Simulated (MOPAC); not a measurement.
# CH5GaN2 (SMILES [H]/N=[C](/N)[GaH2]): PM3

Aim: the adiabatic ionisation energy of CH5GaN2 at PM3, from 2 runs. 

Program for the calculation: MOPAC 23.2.5.

## Step 1: The structure to begin with

CH5GaN2 has 9 atoms, charge 0, and is taken as a singlet. SMILES: `[H]/N=[C](/N)[GaH2]`. All atoms were displaced at random from a relaxed shape. The run starts from this shape.

Bond lengths: N1–C2 1.267 Å, C2–N3 1.355 Å, C2–Ga4 2.013 Å, N1–H5 1.019 Å, N3–H6 1.009 Å, N3–H7 0.999 Å, Ga4–H8 1.564 Å, Ga4–H9 1.570 Å. Angles: N1–C2–N3 119.7°, N1–C2–Ga4 122.5°, N3–C2–Ga4 117.7°, C2–N1–H5 111.8°, C2–N3–H6 119.5°, C2–N3–H7 117.1°, C2–Ga4–H8 114.0°, C2–Ga4–H9 122.2°, H6–N3–H7 117.6°, H8–Ga4–H9 123.7°.

## Step 2: A structure relaxation at PM3

Contents of mol.mop:

```
pm3 mullik cycles=300 gnorm=0.01 bonds disp aux(precision=9) threads=1
optimise of CH5GaN2

N     -0.231947 +1     0.506427 +1    -1.597733 +1
C      0.142067 +1     0.270418 +1    -0.410669 +1
N      1.287634 +1     0.824547 +1     0.054455 +1
Ga    -0.831371 +1    -1.014724 +1     0.795430 +1
H     -1.065988 +1    -0.025192 +1    -1.843974 +1
H      1.467772 +1     0.832577 +1     1.047251 +1
H      1.699326 +1     1.549199 +1    -0.495791 +1
H     -2.048408 +1    -1.726794 +1     0.117991 +1
H     -0.431363 +1    -1.217368 +1     2.300286 +1
```

Command:

```sh
$ mopac mol.mop
```

mol.out:

```text
MOPAC v23.2.5
PM3 CALCULATION RESULTS
[...]
 *  GNORM      - EXIT WHEN GRADIENT NORM DROPS BELOW 0.010
[...]
           Empirical Formula: C H5 N2 Ga  =     9 atoms
      MOLECULAR POINT GROUP   :   C1
[...]
 CYCLE:     1 TIME:   0.000 TIME LEFT:  2.00D  GRAD.:   130.730 HEAT:  78.69957
[...]
 CYCLE:    82 TIME:   0.000 TIME LEFT:  2.00D  GRAD.:     0.012 HEAT:  57.37417
[...]
     SCF FIELD WAS ACHIEVED
[...]
                              SUM =         57.37417 KCAL/MOL = FINAL HEAT OF FORMATION
          TOTAL ENERGY            =       -578.00769 EV
          ELECTRONIC ENERGY       =      -1810.63078 EV
          CORE-CORE REPULSION     =       1232.62309 EV
          COSMO AREA              =        109.45 SQUARE ANGSTROMS
          COSMO VOLUME            =         93.98 CUBIC ANGSTROMS
          GRADIENT NORM           =          0.01185          =       0.00395 PER ATOM
          IONIZATION POTENTIAL    =          9.925151 EV
          HOMO LUMO ENERGIES (EV) =         -9.925 -3.097
          NO. OF FILLED LEVELS    =         11
          MOLECULAR WEIGHT        =        114.7989         POINT GROUP:  C1
[...]
                             CARTESIAN COORDINATES
   1    N       -0.401776156     0.568857933    -1.560916097
   2    C       -0.056892332     0.364416409    -0.361996179
   3    N        1.267258465     0.473574757     0.159053578
   4   Ga       -0.700126949    -0.890995356     0.709897450
   5    H       -1.334964077     0.324373444    -1.775143420
   6    H        1.219940131     1.034465649     0.983442263
   7    H        1.938401245     0.844837023    -0.482616223
   8    H       -0.937100794    -2.372985872     0.131141751
   9    H       -0.960740553    -0.696287237     2.285195618
           Empirical Formula: C H5 N2 Ga  =     9 atoms
      MOLECULAR POINT GROUP   :   C1
[...]
              NET ATOMIC CHARGES AND DIPOLE CONTRIBUTIONS
  ATOM NO.   TYPE          CHARGE      No. of ELECS.   s-Pop       p-Pop
    1          N          -0.027413        5.0274     1.54361     3.48380
    2          C          -0.268392        4.2684     1.32108     2.94731
    3          N           0.139804        4.8602     1.37898     3.48121
    4         Ga          -0.058678        3.0587     1.11412     1.94456
    5          H           0.083551        0.9164     0.91645
    6          H           0.047496        0.9525     0.95250
    7          H           0.047003        0.9530     0.95300
    8          H           0.024129        0.9759     0.97587
    9          H           0.012498        0.9875     0.98750
 DIPOLE           X         Y         Z       TOTAL
 POINT-CHG.     1.188     0.265     0.134     1.225
 HYBRID        -0.552     0.847     0.166     1.024
 SUM            0.636     1.111     0.300     1.315
[...]
 * JOB ENDED NORMALLY *
[...]
```

It took 0.1 s on 1 thread of Intel Xeon 6975P-C (Granite Rapids), shared host.

Step by step:

| step | energy from the first frame kept (eV) | largest force (eV/Å) |
| --- | --- | --- |
| 0 | 0.0000 | 3.2963 |
| 4 | -0.6014 | 2.0669 |
| 8 | -0.7458 | 0.7601 |
| 12 | -0.7923 | 0.4275 |
| 16 | -0.8158 | 0.1504 |
| 20 | -0.8486 | 0.2106 |
| 24 | -0.8561 | 0.1361 |
| 28 | -0.8601 | 0.0809 |
| 32 | -0.8742 | 0.1311 |
| 36 | -0.8945 | 0.3108 |
| 40 | -0.9145 | 0.1868 |
| 44 | -0.9218 | 0.1033 |
| 48 | -0.9237 | 0.0532 |
| 52 | -0.9243 | 0.0524 |
| 56 | -0.9246 | 0.0136 |
| 60 | -0.9245 | 0.0576 |
| 64 | -0.9247 | 0.0053 |
| 68 | -0.9248 | 0.0043 |
| 72 | -0.9248 | 0.0021 |
| 76 | -0.9248 | 0.0006 |
| 80 | -0.9248 | 0.0003 |
| 81 | -0.9248 | 0.0003 |

After the run. Bond lengths: N1–C2 1.264 Å, C2–N3 1.427 Å, C2–Ga4 1.772 Å, N1–H5 0.988 Å, N3–H6 0.998 Å, N3–H7 1.000 Å, Ga4–H8 1.609 Å, Ga4–H9 1.609 Å. Angles: N1–C2–N3 125.9°, N1–C2–Ga4 126.1°, N3–C2–Ga4 99.8°, C2–N1–H5 115.0°, C2–N3–H6 107.5°, C2–N3–H7 114.6°, C2–Ga4–H8 119.3°, C2–Ga4–H9 124.4°, H6–N3–H7 110.7°, H8–Ga4–H9 116.1°.

## Step 3: The doublet cation: a geometry optimisation at PM3

Contents of mol.mop:

```
PM3 CYCLES=300 CHARGE=1 DISP DOUBLET GNORM=0.05 UHF THREADS=1 AUX(PRECISION=6)
CH5GaN2, PM3

N     -0.401776 1     0.568858 1    -1.560916 1
C     -0.056892 1     0.364416 1    -0.361996 1
N      1.267258 1     0.473575 1     0.159054 1
Ga    -0.700127 1    -0.890995 1     0.709897 1
H     -1.334964 1     0.324373 1    -1.775143 1
H      1.219940 1     1.034466 1     0.983442 1
H      1.938401 1     0.844837 1    -0.482616 1
H     -0.937101 1    -2.372986 1     0.131142 1
H     -0.960741 1    -0.696287 1     2.285196 1
```

Command:

```sh
$ mopac mol.mop
```

mol.out, shortened:

```text
MOPAC v23.2.5
PM3 CALCULATION RESULTS
[...]
 *  GNORM      - EXIT WHEN GRADIENT NORM DROPS BELOW 0.050
[...]
           Empirical Formula: C H5 N2 Ga  =     9 atoms
      MOLECULAR POINT GROUP   :   C1
[...]
 CYCLE:     1 TIME:   0.008 TIME LEFT:  2.00D  GRAD.:   131.044 HEAT:  269.6722
[...]
 CYCLE:    74 TIME:   0.000 TIME LEFT:  2.00D  GRAD.:     0.048 HEAT:  255.9431
[...]
     SCF FIELD WAS ACHIEVED
[...]
                              SUM =        255.94306 KCAL/MOL = FINAL HEAT OF FORMATION
          TOTAL ENERGY            =       -569.39693 EV
          ELECTRONIC ENERGY       =      -1795.34506 EV
          CORE-CORE REPULSION     =       1225.94813 EV
          COSMO AREA              =        111.18 SQUARE ANGSTROMS
          COSMO VOLUME            =         95.74 CUBIC ANGSTROMS
          GRADIENT NORM           =          0.04765          =       0.01588 PER ATOM
          IONIZATION POTENTIAL    =         14.685361 EV
          ALPHA SOMO LUMO (EV)    =        -14.685 -6.535
          BETA  SOMO LUMO (EV)    =        -15.316 -6.903
          NO. OF ALPHA ELECTRONS  =         11
          NO. OF BETA  ELECTRONS  =         10
          MOLECULAR WEIGHT        =        114.7989         POINT GROUP:  C1
[...]
                             CARTESIAN COORDINATES
[...]
              NET ATOMIC CHARGES AND DIPOLE CONTRIBUTIONS
  ATOM NO.   TYPE          CHARGE      No. of ELECS.   s-Pop       p-Pop
    1          N           0.249908        4.7501     1.34213     3.40796
    2          C          -0.442115        4.4421     1.41010     3.03202
    3          N           0.189687        4.8103     1.34764     3.46267
    4         Ga           0.669333        2.3307     1.39770     0.93297
    5          H           0.188832        0.8112     0.81117
    6          H           0.077403        0.9226     0.92260
    7          H           0.070088        0.9299     0.92991
    8          H          -0.009652        1.0097     1.00965
    9          H           0.006515        0.9935     0.99348
 DIPOLE           X         Y         Z       TOTAL
 POINT-CHG.    -0.020     0.338    -1.270     1.315
 HYBRID         0.064     1.675    -0.992     1.948
 SUM            0.044     2.013    -2.262     3.029
[...]
                    (S**2)  =    1.276861
[...]
 * JOB ENDED NORMALLY *
[...]
```

Run time: 0.14 s. Hardware: 1 thread of Intel Xeon 6975P-C (Granite Rapids), shared host.

The path in brief:

| step | energy from the first frame kept (eV) | largest force (eV/Å) |
| --- | --- | --- |
| 0 | 0.0000 | 4.2897 |
| 3 | -0.3987 | 2.0632 |
| 6 | -0.4905 | 0.9364 |
| 9 | -0.5510 | 0.5524 |
| 12 | -0.5775 | 0.2711 |
| 15 | -0.5866 | 0.0678 |
| 18 | -0.5898 | 0.1006 |
| 21 | -0.5947 | 0.0439 |
| 24 | -0.5949 | 0.0186 |
| 27 | -0.5950 | 0.0128 |
| 30 | -0.5951 | 0.0089 |
| 33 | -0.5951 | 0.0104 |
| 36 | -0.5952 | 0.0081 |
| 39 | -0.5952 | 0.0194 |
| 42 | -0.5952 | 0.0062 |
| 45 | -0.5952 | 0.0075 |
| 48 | -0.5953 | 0.0068 |
| 51 | -0.5953 | 0.0032 |
| 54 | -0.5953 | 0.0036 |
| 57 | -0.5953 | 0.0075 |
| 60 | -0.5953 | 0.0031 |
| 63 | -0.5951 | 0.0580 |
| 66 | -0.5953 | 0.0116 |
| 69 | -0.5953 | 0.0462 |
| 72 | -0.5953 | 0.0027 |
| 73 | -0.5953 | 0.0011 |

After the run. Bond lengths: N1–C2 1.236 Å, C2–N3 1.412 Å, C2–Ga4 1.905 Å, N1–H5 0.983 Å, N3–H6 1.000 Å, N3–H7 0.998 Å, Ga4–H8 1.634 Å, Ga4–H9 1.640 Å. Angles: N1–C2–N3 134.3°, N1–C2–Ga4 121.6°, N3–C2–Ga4 95.7°, C2–N1–H5 149.5°, C2–N3–H6 108.7°, C2–N3–H7 115.6°, C2–Ga4–H8 110.0°, C2–Ga4–H9 110.3°, H6–N3–H7 112.3°, H8–Ga4–H9 139.7°.

## Step 4: Summary of results

Level: PM3.

| quantity | value |
| --- | --- |
| run 1, PM3: total energy at the end | -21.24139 Eh |
| run 1, PM3: dipole moment | 1.32 D |
| run 1, PM3: HOMO energy | -9.93 eV |
| run 1, PM3: LUMO energy | -3.10 eV |
| run 1, PM3: HOMO–LUMO gap | 6.83 eV |
| run 1, PM3: heat of formation | 57.4 kcal/mol |
| doublet cation: total energy at the end | -20.92495 Eh |
| doublet cation: HOMO energy (over α and β) | -14.69 eV |
| doublet cation: LUMO energy (over α and β) | -6.90 eV |
| doublet cation: heat of formation | 255.9 kcal/mol |
| doublet cation: ⟨S²⟩ | 1.277 |
| adiabatic ionisation energy (to the doublet cation, no zero-point term) | 8.611 eV |

In words: The adiabatic ionisation energy (to the doublet cation, no zero-point term) is 8.61 eV (831 kJ/mol). The optimisation (run 1, PM3) took 81 steps and changed the energy by -0.925 eV. ⟨S²⟩ (doublet cation) is 1.28 where a pure doublet has 0.75: the reference is spin-contaminated. The optimisation (doublet cation) took 73 steps and changed the energy by -0.595 eV.
